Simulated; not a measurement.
# MgBe3S: a trial structure relaxed, part 2 of 2

Where does this trial cell of MgBe3S go when cell and atoms are let free?

DFT PBE, scalar-relativistic, plane waves, PAW.

## Step 4: Final relaxation

The end of the coarse run is made exact in the group found at a tolerance of 0.06 Å and reduced to its primitive cell.

Input file input.yaml:

```yaml
crystal:
  lattice:
    - [4.5340973654, 0.0, 0.0]
    - [0.0, 4.5340973654, 0.0]
    - [0.0, 0.0, 4.5340973654]
  atoms:
    - { symbol: Mg, position: [0.5, 0.5, 0.5] }
    - { symbol: Be, position: [0.0, 0.5, 0.5] }
    - { symbol: Be, position: [0.5, 0.0, 0.5] }
    - { symbol: Be, position: [0.5, 0.5, 0.0] }
    - { symbol: S, position: [0.0, 0.0, 0.0] }
basis:
  ecutwfc: 420
kpoints:
  mp_grid: { grid: [8, 8, 8] }
hamiltonian:
  xc: pbe
scf:
  occupations: { method: gaussian, width: 0.1 }
output:
  forces: true
  stress: true
  eigenvalues: true
relax:
  adjacent_minimum: "off"
  f_tol: 0.01
  max_steps: 80
  cell: { stress_tol: 0.05 }
```

Launch:

```bash
> dft run input.yaml --threads 1 --pin off --max-ram 2560MiB --backend cpu --events-out ev --progress --plain --runs-dir out
```

Output (excerpt; [...] marks lines left out):

```text
Warning: RAYON_NUM_THREADS=1 ignored (pool sized by the plan → 1); use --threads N
[...]
Pseudopotentials: kind: paw
Pseudopotential: Mg, paw, valence charge 10, recommended cutoff 420 eV (normal), Mg.paw
Pseudopotential: Be, paw, valence charge 2, recommended cutoff 420 eV (normal), Be.paw
Pseudopotential: S, paw, valence charge 6, recommended cutoff 420 eV (normal), S.paw
Functional definition: PBE
[...]
Crystal: 5 atoms, lattice volume = 93.212 Å³
Basis set: ecut = 420 eV, 1839 PW (Γ), exchange–correlation on 64×64×64 points (8 copies of the dense FFT grid, shifted against one another)
Bands: 16, of which v1, the nominal top of the filled ones, is band 11 counted from 1 (10 counted from 0)
Symmetry: 48 space group operations
Space group: Pm-3m (ITA 221), of the structure as read, at distance tolerance 4.5e-5 Å
k-points: 35 of 512
[...]
--- Band table (eV; the first three rows and the last of 35) ---
  k-point 0: bands = ["-71.1611", "-37.9170", "-37.9170", "-37.9170", "-8.4464", "-2.0305", "0.8248", "0.8248", "0.8248", "3.6643", "3.6643", "4.1016", "4.1016", "4.1016", "7.9146", "7.9146"]
[...]
--- Relaxed structure (3 steps of the walk, 3 accepted, 1 SCFs on fresh bases) ---
  F+E_penalty+E_count = -3095.95203216 eV   max|allowed force component| = 2.518e-29 eV/Å   (the final SCF, on the basis selected at the relaxed cell)
  cell:  # Å, volume = 94.0386 Å³
    - [4.547458068431536, 1.0111132208032988e-33, 1.6049416203226965e-35]
    - [1.0111132208032988e-33, 4.547458068431536, 1.6049416203226965e-35]
    - [3.209883240645393e-35, 1.6049416203226965e-35, 4.547458068431536]
  atoms:
    - { symbol: Mg, position: [0.5, 0.5, 0.5] }
    - { symbol: Be, position: [-2.6547868663769653e-37, 0.5, 0.5] }
    - { symbol: Be, position: [0.5, -1.382701499041979e-38, 0.5] }
    - { symbol: Be, position: [0.5, 0.5, -3.318483588122376e-38] }
    - { symbol: S, position: [6.636967160791737e-38, 4.148104484380249e-38, -5.530805999519975e-39] }
```

Wall time 13 s (1 thread of Arm Neoverse V2, shared host); peak memory 0.36 GiB.

The steps of the relaxation:

| step | energy from step 1 (eV/cell) | largest force component (eV/Å) | pressure (GPa) | volume (Å³) |
| --- | --- | --- | --- | --- |
| 1 | 0.0000 | 0.0000 | 0.29 | 93.21 |
| 2 | -0.0006 | 0.0000 | 0.12 | 93.68 |
| 3 | -0.0007 | 0.0000 | 0.00 | 94.04 |
| 4 | -0.0007 | 0.0000 | 0.00 | 94.04 |

Step 1 is the start. Step 4 repeats the geometry before it on a plane-wave basis chosen anew for that cell, so its energy need not be comparable with the rows above.

|  | before | after | change |
| --- | --- | --- | --- |
| a (Å) | 4.534 | 4.547 | +0.3 % |
| b (Å) | 4.534 | 4.547 | +0.3 % |
| c (Å) | 4.534 | 4.547 | +0.3 % |
| volume (Å³/atom) | 18.64 | 18.81 | +0.9 % |
| shortest distance (Å) | 2.267 | 2.274 | +0.3 % |
| space group (0.01 Å) | Pm-3m | Pm-3m | same |

Forces and stress were held to the start's 48 operations: a distortion of lower symmetry was not tested.

## Step 5: A further run, with the input changed

Edit input.yaml of step 4 so:

```diff
@@ -18,7 +18,8 @@
 scf:
-  occupations: { method: gaussian, width: 0.1 }
+  occupations: { method: fixed }
+  max_iter: 50
 output:
   forces: true
+  eigenvalues: true
   stress: true
-  eigenvalues: true
 relax:
```

Launch:

```bash
> dft run input.yaml --threads 1 --pin off --max-ram 2560MiB --backend cpu --events-out ev --progress --plain --runs-dir out
```

Output (excerpt; [...] marks lines left out):

```text
Warning: RAYON_NUM_THREADS=1 ignored (pool sized by the plan → 1); use --threads N
[...]
Pseudopotentials: kind: paw
Pseudopotential: Mg, paw, valence charge 10, recommended cutoff 420 eV (normal), Mg.paw
Pseudopotential: Be, paw, valence charge 2, recommended cutoff 420 eV (normal), Be.paw
Pseudopotential: S, paw, valence charge 6, recommended cutoff 420 eV (normal), S.paw
Functional definition: PBE
[...]
Crystal: 5 atoms, lattice volume = 93.212 Å³
Basis set: ecut = 420 eV, 1839 PW (Γ), exchange–correlation on 64×64×64 points (8 copies of the dense FFT grid, shifted against one another)
Bands: 16, of which v1, the nominal top of the filled ones, is band 11 counted from 1 (10 counted from 0)
Symmetry: 48 space group operations
Space group: Pm-3m (ITA 221), of the structure as read, at distance tolerance 4.5e-5 Å
k-points: 35 of 512
[...]
SCF iter   1: F=—  HF=-3095.616812 eV  |F-HF|=—  |Δ(HF+E_count)|=         —  Δρ=4.58e-3  dr2=5.55e-2  ethr=1.77e-3  ⟨swp⟩=5.1  Hψ=2667  notcnv=0  defer=96
[...]
WARN: a fill by count may have filled part of one level: at k-index 2 the highest filled band, 3.624913 eV, and the lowest empty band, 3.624913 eV, stand 0.000e0 eV apart, within the solve's uncertainty, 7.071e-6 eV. If they are one level, whatever splits it, however little, can move the [...]
--- Stress (GPa, compression-positive) ---
        0.007573       0.000000       0.000000
        0.000000       0.007573      -0.000000
        0.000000      -0.000000       0.007573
  P = ⅓ Tr σ = 0.0076 GPa (0.076 kbar)
--- Band table (eV; the first three rows and the last of 35) ---
  k-point 0: bands = ["-71.2502", "-38.0058", "-38.0058", "-38.0058", "-8.4847", "-2.0962", "0.7809", "0.7809", "0.7809", "3.5692", "3.5692", "4.0130", "4.0130", "4.0130", "7.8114", "7.8114"]
[...]
--- Relaxed structure (3 steps of the walk, 3 accepted, 1 SCFs on fresh bases) ---
  F+E_penalty+E_count = -3095.61130459 eV   max|allowed force component| = 8.474e-30 eV/Å   (the final SCF, on the basis selected at the relaxed cell)
  cell:  # Å, volume = 95.0760 Å³
    - [4.564118756963627, 3.211450566446489e-34, 6.419766481290786e-35]
    - [3.8534272145755675e-34, 4.564118756963627, 0.0]
    - [1.2839532962581572e-34, 0.0, 4.564118756963627]
  atoms:
    - { symbol: Mg, position: [0.5, 0.5, 0.5] }
    - { symbol: Be, position: [-3.429099707111579e-37, 0.5, 0.5] }
    - { symbol: Be, position: [0.5, 6.083886577403115e-38, 0.5] }
    - { symbol: Be, position: [0.5, 0.5, 3.318483587333309e-38] }
    - { symbol: S, position: [4.4246447842757633e-38, 1.5762797041794254e-37, -2.212322391260608e-38] }
```

Run time: 14 s. Hardware: 1 thread of Arm Neoverse V2, shared host; peak memory 0.34 GiB.

## Step 6: A look at that input

The run converged and reported no error, with warnings (band overlap at count, metallic iterate, unresolved pair at count). Its log warns: «a fill by count may have filled part of one level: at k-index 2 the highest filled band, 3.624913 eV, and the lowest empty band, 3.624913 eV, stand 0.000e0 eV apart ...»

In the input, scf.occupations.method is fixed; scf.occupations.width is missing. What could go wrong: fixed occupations where they can't hold. It still converged here, which does not make the setting sound.

The way back: set scf.occupations.method to gaussian and scf.occupations.width to 0.1.

| run | ending | energy change | pressure (GPa) | gap (eV) | force (eV/Å) | cycles | time |
| --- | --- | --- | --- | --- | --- | --- | --- |
| step 4 | converged | 0 | 0.0 | 0.00 | 0.00 | - | 13 s |
| altered | converged | +66.3 meV/atom (σ→0) | 0.0 | 0.00 | 0.00 | 22 | 14 s |

Changing the smearing moves the energy by +66.3 meV/atom (σ→0 values), and the final volume goes from 94.04 to 95.08 Å³.

## Step 7: Summary of results

What follows sums up all 2 parts. Changes of volume or cell count from the first structure of part 1.

| quantity | value |
| --- | --- |
| symmetry at the end (tolerance 0.05 Å) | space group Pm-3m (No. 221) |
| conventional cell | a = 4.547 Å, b = 4.547 Å, c = 4.547 Å, α = 90.00°, β = 90.00°, γ = 90.00° |
| volume | 18.81 Å³/atom |
| energy over the elements | +1.64 eV/atom |
| gap on the mesh | none (metal) |

**Reading.** The space group Pm-3m (No. 221) is kept, and the volume per atom grows by 46.1 % from the first guess. With a positive formation energy it can't be a ground state. No finished test with a distortion of lower symmetry is shown, so the end may be a saddle point. The final runs have no spin polarisation, so no magnetic state was tried and one may lie lower.
